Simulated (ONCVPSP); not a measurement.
# An ONCV potential for tantalum, from input to tests

Task: generate the file, and judge it by its errors in other configurations, its logarithmic derivatives, its ghosts and its cutoff.

The numbers are computed with ONCVPSP 4.0.1.1 (patched build) (PBE, scalar-relativistic, spin-unpolarised reference atom).

## (1) Settings

The settings as typed:

* element: tantalum (Ta, Z = 73)
* type: optimised norm-conserving Vanderbilt (ONCV)
* frozen core: [Kr] 4d10 4f14
* valence charge: 13
* reference configuration: 5s2 5p6 5d3 6s2
* partial waves: 5s+6s: rc 2.10 bohr, ncon 4, nbas 7, qcut 7 1/bohr, 2 projectors; 5p: rc 1.25 bohr, ncon 5, nbas 9, qcut 7.6 1/bohr, 2 projectors, debl 0.5 Ha; 5d: rc 1.90 bohr, ncon 5, nbas 9, qcut 5.9 1/bohr, 2 projectors, debl 3.9 Ha
* local potential: polynomial inside 0.90 bohr (lpopt 3, dvloc0 -1 Ha)
* core correction: not asked for

The outer shells as boxes (Hund's rule for the drawing; the calculation is spin-unpolarised):

```
[Kr] core
4d [↑↓][↑↓][↑↓][↑↓][↑↓]
4f [↑↓][↑↓][↑↓][↑↓][↑↓][↑↓][↑↓]
5s [↑↓]
5p [↑↓][↑↓][↑↓]
5d [↑ ][↑ ][↑ ][  ][  ]
6s [↑↓]
```

The nodes and maxima of the atom's own shells, from an earlier all-electron run, set the scale for the radii.

All-electron outer shells of the reference configuration (PBE, scalar-relativistic, ld1.x):

```csv
shell,level (eV),outermost node (bohr),outermost maximum (bohr)
5s,-73.00,0.54,0.98
5p,-39.40,0.58,1.13
4f,-24.70,–,0.44
6s,-5.44,1.32,2.78
5d,-3.59,0.65,1.58
6p,-1.39,1.60,3.89
```

## (2) The generation run

Input file Ta.dat:

```
# ATOM AND REFERENCE CONFIGURATION
# atsym  z   nc   nv     iexc    psfile
  Ta 73.00   10    4        4      upf
#
#   n    l    f
    1    0    2.00
    2    0    2.00
    2    1    6.00
    3    0    2.00
    3    1    6.00
    3    2   10.00
    4    0    2.00
    4    1    6.00
    4    2   10.00
    4    3   14.00
    5    0    2.00
    5    1    6.00
    5    2    3.00
    6    0    2.00
#
# PSEUDOPOTENTIAL AND OPTIMIZATION
# lmax
    2
#
#   l,   rc,      ep,       ncon, nbas, qcut
    0    2.10    0.00    4    7    7.00
    1    1.25    0.00    5    9    7.60
    2    1.90    0.00    5    9    5.90
#
# LOCAL POTENTIAL
# lloc, lpopt,  rc(5),   dvloc0
    4    3    0.90   -1.00
#
# VANDERBILT-KLEINMAN-BYLANDER PROJECTORs
# l, nproj, debl
    0    2    2.40
    1    2    0.50
    2    2    3.90
#
# MODEL CORE CHARGE
# icmod, fcfact, rcfact
    0    0.00    0.00
#
# LOG DERIVATIVE ANALYSIS
# epsh1, epsh2, depsh
   -4.00    5.00    0.02
#
# OUTPUT GRID
# rlmax, drl
    6.00    0.01
#
# TEST CONFIGURATIONS
# ncnf
    4
# nvcnf
#   n    l    f
    4
    5    0    2.00
    5    1    6.00
    5    2    3.00
    6    0    1.00
#
    4
    5    0    2.00
    5    1    6.00
    5    2    3.00
    6    0    0.00
#
    4
    5    0    2.00
    5    1    6.00
    5    2    2.00
    6    0    0.00
#
    4
    5    0    2.00
    5    1    6.00
    5    2    2.00
    6    0    2.00
#
```

The run is started by

```sh
$ oncvpsp.x < Ta.dat > Ta.out
```

What the program wrote to Ta.out (without the consistency checks and plot data):

```text
ONCVPSP  (Optimized Norm-Conservinng Vanderbilt PSeudopotential)
scalar-relativistic version 4.0.1.1, modified

#   n    l    f        energy (Ha)
    1    0    2.00    -2.4758805E+03
    2    0    2.00    -4.2537754E+02
    2    1    6.00    -3.7273829E+02
    3    0    2.00    -9.7446992E+01
    3    1    6.00    -8.1793170E+01
    3    2   10.00    -6.3540421E+01
    4    0    2.00    -1.9867990E+01
    4    1    6.00    -1.4734028E+01
    4    2   10.00    -8.1654646E+00
    4    3   14.00    -9.0786717E-01
    5    0    2.00    -2.6828014E+00
    5    1    6.00    -1.4478904E+00
    5    2    3.00    -1.3196212E-01
    6    0    2.00    -2.0000968E-01

Reference configufation results
  iterations    31
  all-electron total energy (Ha)   -1.56045591D+04

Begin loop to  construct optimized pseudo wave functions
and semi-local pseudopoentials for all angular momenta

Calculating optimized projector #   1

 for l=   0

    Fraction of norm inside rc  0.986754
    Optimizing pswf for qcut=   7.00 a_B^-1,  ecut=  24.47 Ha
    Residual kinetic energy error=  7.72D-08 Ha

    Energy error per electron        Cutoff
         Ha          eV             Ha
         0.01000     0.27211        6.60
         0.00100     0.02721       13.25
         0.00010     0.00272       16.68
         0.00001     0.00027       19.33

Calculating optimized projector #   2

 for l=   0

    Fraction of norm inside rc  0.127197
    Optimizing pswf for qcut=   7.00 a_B^-1,  ecut=  24.47 Ha
    Residual kinetic energy error=  1.85D-07 Ha

    Energy error per electron        Cutoff
         Ha          eV             Ha
         0.01000     0.27211        4.33
         0.00100     0.02721       13.27
         0.00010     0.00272       17.38
         0.00001     0.00027       20.36

WARNING wellstate: negative energy specified for n= 6 l=  1
WARNING scattering state with energy  0.25000000
WARNING will be used for the first projector

   Wellstate for l =  1  n =  6
     eigenvalue =   0.2500
     asymptotic potential =   0.7500
     half-point radius =  3.8338

Calculating optimized projector #   1

 for l=   1

    Fraction of norm inside rc  0.510657
    Optimizing pswf for qcut=   7.60 a_B^-1,  ecut=  28.89 Ha
    Residual kinetic energy error=  1.41D-03 Ha

    Energy error per electron        Cutoff
         Ha          eV             Ha
         0.01000     0.27211       22.45
         0.00100     0.02721       30.78
         0.00010     0.00272      120.27
         0.00001     0.00027      157.05

Calculating optimized projector #   2

 for l=   1

    Fraction of norm inside rc  0.069641
    Optimizing pswf for qcut=   7.60 a_B^-1,  ecut=  28.89 Ha
    Residual kinetic energy error=  4.62D-04 Ha

    Energy error per electron        Cutoff
         Ha          eV             Ha
         0.01000     0.27211       16.52
         0.00100     0.02721       25.82
         0.00010     0.00272      111.62
         0.00001     0.00027      203.95

   Wellstate for l =  2  n =  7
     eigenvalue =   3.7680
     asymptotic potential =   4.2680
     half-point radius =  3.0388

Calculating optimized projector #   1

 for l=   2

    Fraction of norm inside rc  0.450846
    Optimizing pswf for qcut=   5.90 a_B^-1,  ecut=  17.40 Ha
    Residual kinetic energy error=  1.99D-05 Ha

    Energy error per electron        Cutoff
         Ha          eV             Ha
         0.01000     0.27211        9.72
         0.00100     0.02721       13.02
         0.00010     0.00272       15.75
         0.00001     0.00027       19.16

Calculating optimized projector #   2

 for l=   2

    Fraction of norm inside rc  0.169743
    Optimizing pswf for qcut=   5.90 a_B^-1,  ecut=  17.40 Ha
    Residual kinetic energy error=  7.60D-04 Ha

    Energy error per electron        Cutoff
         Ha          eV             Ha
         0.01000     0.27211       12.54
         0.00100     0.02721       16.83
         0.00010     0.00272       26.05
         0.00001     0.00027       39.32

Construct Vanderbilt / Kleinmman-Bylander projectors

B matrix Hermiticity error, ll=   0
   1   2    3.0310E-04

  Orthonormal projector coefficients  1.5766E+01  1.7496E+00

B matrix Hermiticity error, ll=   1
   1   2    2.2813E-04

  Orthonormal projector coefficients  1.7015E+01  4.4208E+00

B matrix Hermiticity error, ll=   2
   1   2   -3.4325E-04

  Orthonormal projector coefficients  9.1647E+00  9.1638E-01

Pseudoatom total energy  -58.070046

Diagnostic tests using Vanderbilt-Kleinman-Bylander pseudopotentials
  1 or more projectors used as specified by nproj input data

   l    rcore       rmatch      e in        delta e   norm test  slope test

   0   2.1017566   2.1655705  -2.6828014   0.0000002   1.0001571   1.0001367
   0   2.1017566   2.1655705  -0.2000097   0.0000013   1.0000137   1.0000054

   1   1.2564815   1.2946310  -1.4478904  -0.0000192   1.0001481   1.0001933
   1   1.2564815   1.2946310   0.2500000   0.0000070   1.0004230   1.0004230

   2   1.9099181   1.9679073  -0.1319621   0.0000014   1.0000397   1.0000454
   2   1.9099181   1.9679073   3.7680379   0.0001035   1.0002796   1.0002796

 Testing for bound ghosts
   n   l    E NL Schr. Eq   E Basis Diag.   E Cutoff

   1   0       -2.682801       -2.682724     43.39
       0                       -0.941407     43.39  WARNING - GHOST(-)
   2   0       -0.200008       -0.185069     43.39

   2   1       -1.447910       -1.446271    249.72

   3   2       -0.131961       -0.124622    121.31

 Testing for highly-localized positive-energy ghosts
       l    <radius>/rc     E Basis Diag.   E Cutoff

       1        0.689283        7.948204    249.72  WARNING - GHOST(+)

Test configuration 0

   n   l     f        eae           eps        diff
   1   0  2.0000-2475.88045401
   2   0  2.0000 -425.37754144
   2   1  6.0000 -372.73829328
   3   0  2.0000  -97.44699169
   3   1  6.0000  -81.79317025
   3   2 10.0000  -63.54042099
   4   0  2.0000  -19.86799041
   4   1  6.0000  -14.73402809
   4   2 10.0000   -8.16546463
   4   3 14.0000   -0.90786717
   5   0  2.0000   -2.68280139   -2.68280121    1.84D-07
   5   1  6.0000   -1.44789044   -1.44790959   -1.92D-05
   5   2  3.0000   -0.13196212   -0.13196076    1.37D-06
   6   0  2.0000   -0.20000968   -0.20000840    1.28D-06

    Total energies and differences
      AE_ref= -1.56045591D+04  AE_tst= -1.56045591D+04  dif=  0.00D+00
      PS_ref= -5.80700460D+01  PS_tst= -5.80700460D+01  dif= -2.56D-13
      PSP excitation error=  2.56D-13

Test configuration 1

   n   l     f        eae           eps        diff
   1   0  2.0000-2476.14704793
   2   0  2.0000 -425.64233993
   2   1  6.0000 -373.00315223
   3   0  2.0000  -97.71189400
   3   1  6.0000  -82.05807631
   3   2 10.0000  -63.80521892
   4   0  2.0000  -20.13295369
   4   1  6.0000  -14.99895064
   4   2 10.0000   -8.43025950
   4   3 14.0000   -1.17255225
   5   0  2.0000   -2.94752401   -2.94842426   -9.00D-04
   5   1  6.0000   -1.71333955   -1.71359673   -2.57D-04
   5   2  3.0000   -0.38537274   -0.38526984    1.03D-04
   6   0  1.0000   -0.42703163   -0.42688933    1.42D-04

    Total energies and differences
      AE_ref= -1.56045591D+04  AE_tst= -1.56042480D+04  dif=  3.11D-01
      PS_ref= -5.80700460D+01  PS_tst= -5.77587978D+01  dif=  3.11D-01
      PSP excitation error= -6.35D-05

Test configuration 2

   n   l     f        eae           eps        diff
   1   0  2.0000-2476.45735862
   2   0  2.0000 -425.95023915
   2   1  6.0000 -373.31114770
   3   0  2.0000  -98.01950689
   3   1  6.0000  -82.36569763
   3   2 10.0000  -64.11275572
   4   0  2.0000  -20.44065925
   4   1  6.0000  -15.30663254
   4   2 10.0000   -8.73780818
   4   3 14.0000   -1.47981005
   5   0  2.0000   -3.25430359   -3.25679630   -2.49D-03
   5   1  6.0000   -2.01955083   -2.02029866   -7.48D-04
   5   2  3.0000   -0.67295661   -0.67250608    4.51D-04

    Total energies and differences
      AE_ref= -1.56045591D+04  AE_tst= -1.56036977D+04  dif=  8.61D-01
      PS_ref= -5.80700460D+01  PS_tst= -5.72087928D+01  dif=  8.61D-01
      PSP excitation error=  1.57D-04

Test configuration 3

   n   l     f        eae           eps        diff
   1   0  2.0000-2476.92228184
   2   0  2.0000 -426.41691841
   2   1  6.0000 -373.77788362
   3   0  2.0000  -98.48297828
   3   1  6.0000  -82.82919025
   3   2 10.0000  -64.57679524
   4   0  2.0000  -20.90400410
   4   1  6.0000  -15.77021391
   4   2 10.0000   -9.20174220
   4   3 14.0000   -1.94273879
   5   0  2.0000   -3.71296860   -3.72003503   -7.07D-03
   5   1  6.0000   -2.46752063   -2.47121050   -3.69D-03
   5   2  2.0000   -1.07045410   -1.07073790   -2.84D-04

    Total energies and differences
      AE_ref= -1.56045591D+04  AE_tst= -1.56028303D+04  dif=  1.73D+00
      PS_ref= -5.80700460D+01  PS_tst= -5.63414068D+01  dif=  1.73D+00
      PSP excitation error=  1.91D-04

Test configuration 4

   n   l     f        eae           eps        diff
   1   0  2.0000-2476.23926020
   2   0  2.0000 -425.73869552
   2   1  6.0000 -373.09941446
   3   0  2.0000  -97.80661166
   3   1  6.0000  -82.15279671
   3   2 10.0000  -63.90038818
   4   0  2.0000  -20.22766320
   4   1  6.0000  -15.09387112
   4   2 10.0000   -8.52561357
   4   3 14.0000   -1.26770063
   5   0  2.0000   -3.04105705   -3.04281869   -1.76D-03
   5   1  6.0000   -1.79992719   -1.80137839   -1.45D-03
   5   2  2.0000   -0.44487576   -0.44527700   -4.01D-04
   6   0  2.0000   -0.46063000   -0.46064402   -1.40D-05

    Total energies and differences
      AE_ref= -1.56045591D+04  AE_tst= -1.56042769D+04  dif=  2.82D-01
      PS_ref= -5.80700460D+01  PS_tst= -5.77876505D+01  dif=  2.82D-01
      PSP excitation error= -1.20D-04
```

It took 6.9 s on 1 thread of Neoverse-N1, shared host.

The projector energies used in the p channel were -1.448, 0.250 Ha; the program set a typed value aside.

Partial waves on a coarse radial grid (AE all-electron, PS pseudo):

| r (bohr) | 5d AE | 5d PS |
| --- | --- | --- |
| 0.105 | 0.1931 | 0.0013 |
| 0.210 | 0.0158 | 0.0102 |
| 0.315 | -0.2390 | 0.0327 |
| 0.420 | -0.2959 | 0.0726 |
| 0.525 | -0.1971 | 0.1305 |
| 0.630 | -0.0320 | 0.2038 |
| 0.735 | 0.1422 | 0.2876 |
| 0.840 | 0.2984 | 0.3754 |
| 0.945 | 0.4269 | 0.4605 |
| 1.050 | 0.5263 | 0.5370 |
| 1.155 | 0.5992 | 0.6004 |
| 1.260 | 0.6494 | 0.6483 |
| 1.365 | 0.6810 | 0.6801 |
| 1.470 | 0.6977 | 0.6975 |
| 1.575 | 0.7030 | 0.7030 |
| 1.680 | 0.6996 | 0.6996 |
| 1.785 | 0.6896 | 0.6896 |
| 1.890 | 0.6750 | 0.6750 |
| 1.995 | 0.6570 | 0.6570 |
| 2.100 | 0.6368 | 0.6368 |
| 2.205 | 0.6151 | 0.6151 |
| 2.310 | 0.5925 | 0.5925 |
| 2.415 | 0.5696 | 0.5696 |
| 2.520 | 0.5465 | 0.5465 |
| 2.625 | 0.5236 | 0.5236 |
| 2.730 | 0.5010 | 0.5010 |

## (3) Transferability, from the output's test configurations

The tests as a table, with energies relative to 5s2 5p6 5d3 6s2.

```tsv
valence configuration	charge	ΔE all-electron (eV)	error AE − PS (meV)
5s2 5p6 5d3 6s1	+1	8.468	-1.7
5s2 5p6 5d3 6s0	+2	23.440	+4.3
5s2 5p6 5d2 6s0	+3	47.044	+5.2
5s2 5p6 5d2 6s2	+1	7.681	-3.3
```

## (4) Logarithmic derivatives

Taken from the files of the generation run. The phase is arctan(r·R′/R) of the radial function R, unwrapped, with energies in Ha. A pole is an energy at which the radial function vanishes at the test radius. The pseudo phase is shifted by a multiple of π to meet the all-electron one at the reference energy. Levels narrower than the energy grid can be missing from the poles. The last column is the largest difference on the grid between −0.5 and +0.5 Ha.

```tsv
channel	radius (bohr)	reference (Ha)	poles AE	poles PS	window around the reference with phases within 0.05 rad (Ha)	largest difference near zero (rad)
s	2.13	-0.20	-2.58, 3.03	-2.58, -0.94, 3.04	above -0.9	0.001
p	1.27	-1.45	2.84	2.83	the whole range	0.000
d	1.93	-0.13	1.13	1.13	the whole range	0.000
```

Phases (rad) along the scan:

| E (Ha) | s AE | s PS | p AE | p PS |
| --- | --- | --- | --- | --- |
| -3.98 | 1.314 | 4.456 | 0.697 | 0.696 |
| -3.50 | 1.258 | 4.400 | 0.448 | 0.447 |
| -3.02 | 1.026 | 4.167 | 0.086 | 0.085 |
| -2.54 | -1.614 | 1.528 | -0.343 | -0.343 |
| -2.06 | -1.801 | 1.341 | -0.711 | -0.711 |
| -1.58 | -1.899 | 1.242 | -0.966 | -0.966 |
| -1.10 | -2.028 | 1.112 | -1.134 | -1.134 |
| -0.62 | -2.276 | -2.275 | -1.248 | -1.248 |
| -0.14 | -2.906 | -2.906 | -1.330 | -1.330 |
| 0.34 | -3.855 | -3.854 | -1.391 | -1.391 |
| 0.82 | -4.298 | -4.296 | -1.439 | -1.439 |
| 1.30 | -4.481 | -4.480 | -1.478 | -1.478 |
| 1.78 | -4.578 | -4.577 | -1.511 | -1.511 |
| 2.26 | -4.641 | -4.640 | -1.540 | -1.540 |
| 2.74 | -4.688 | -4.687 | -1.566 | -1.566 |
| 3.22 | -4.727 | -4.727 | -1.589 | -1.591 |
| 3.70 | -4.765 | -4.765 | -1.612 | -1.614 |
| 4.18 | -4.806 | -4.806 | -1.634 | -1.638 |
| 4.66 | -4.856 | -4.859 | -1.656 | -1.663 |

## (5) Plane-wave cutoff and ghosts

From the same output: the cutoffs (Ha) at which the residual kinetic energy of the hardest occupied pseudo-wave falls to 1 and 0.1 mHa per electron are 31 Ha and 120 Ha.

The program's own ghost test: GHOST(-) flagged for s at -25.6 eV; GHOST(+) flagged for p at 216.3 eV.

Cutoff (Ha) at which the first wave of each channel reaches a given error (Ha per electron):

```csv
error,s,p,d
1.0e-02,6.6,22.5,9.7
3.2e-03,11.0,26.3,11.4
1.0e-03,13.3,30.8,13.0
3.2e-04,15.2,53.2,14.4
1.0e-04,16.7,120.3,15.8
3.2e-05,18.2,143.8,17.0
1.0e-05,19.3,157.0,19.2
```

## (6) Outcome

| quantity | value |
| --- | --- |
| cutoffs for 1 and 0.1 mHa per electron, occupied waves | 31 Ha and 120 Ha |
| bound ghosts | s at -25.62 eV |
| GHOST(+) flags | p at 216 eV |
| largest test error (AE − PS) | +5.2 meV, for 5s2 5p6 5d2 6s0 |
| largest phase difference near zero energy, channels read | 0.001 rad |
| projector energies reset by the program | p: -1.448, 0.250 Ha |

**Reading.** It has a bound ghost (s), a state that the atom doesn't have, and that rules the file out. The worst unpolarised test, 5s2 5p6 5d2 6s0, is off by 5.2 meV on 47.0 eV; by total energies transferability rates as good. Atomic tests can pass in spite of a ghost, since they solve only for the levels asked. The potential is of middling hardness: the looser tolerance needs 31 Ha. The tighter tolerance needs 120 Ha, and converged work needs a cutoff nearer that. At the looser tolerance the 5p wave is the slowest; 6s needs 13 Ha. Near zero energy the phases of the channels with partial waves agree within 0.001 rad. The pseudo curves have a pole with no partner nearby in the atom's: s at -0.94 Ha. The program also flags highly localised states, GHOST(+) (p). These are tests on the free atom; a crystal test is still owed.
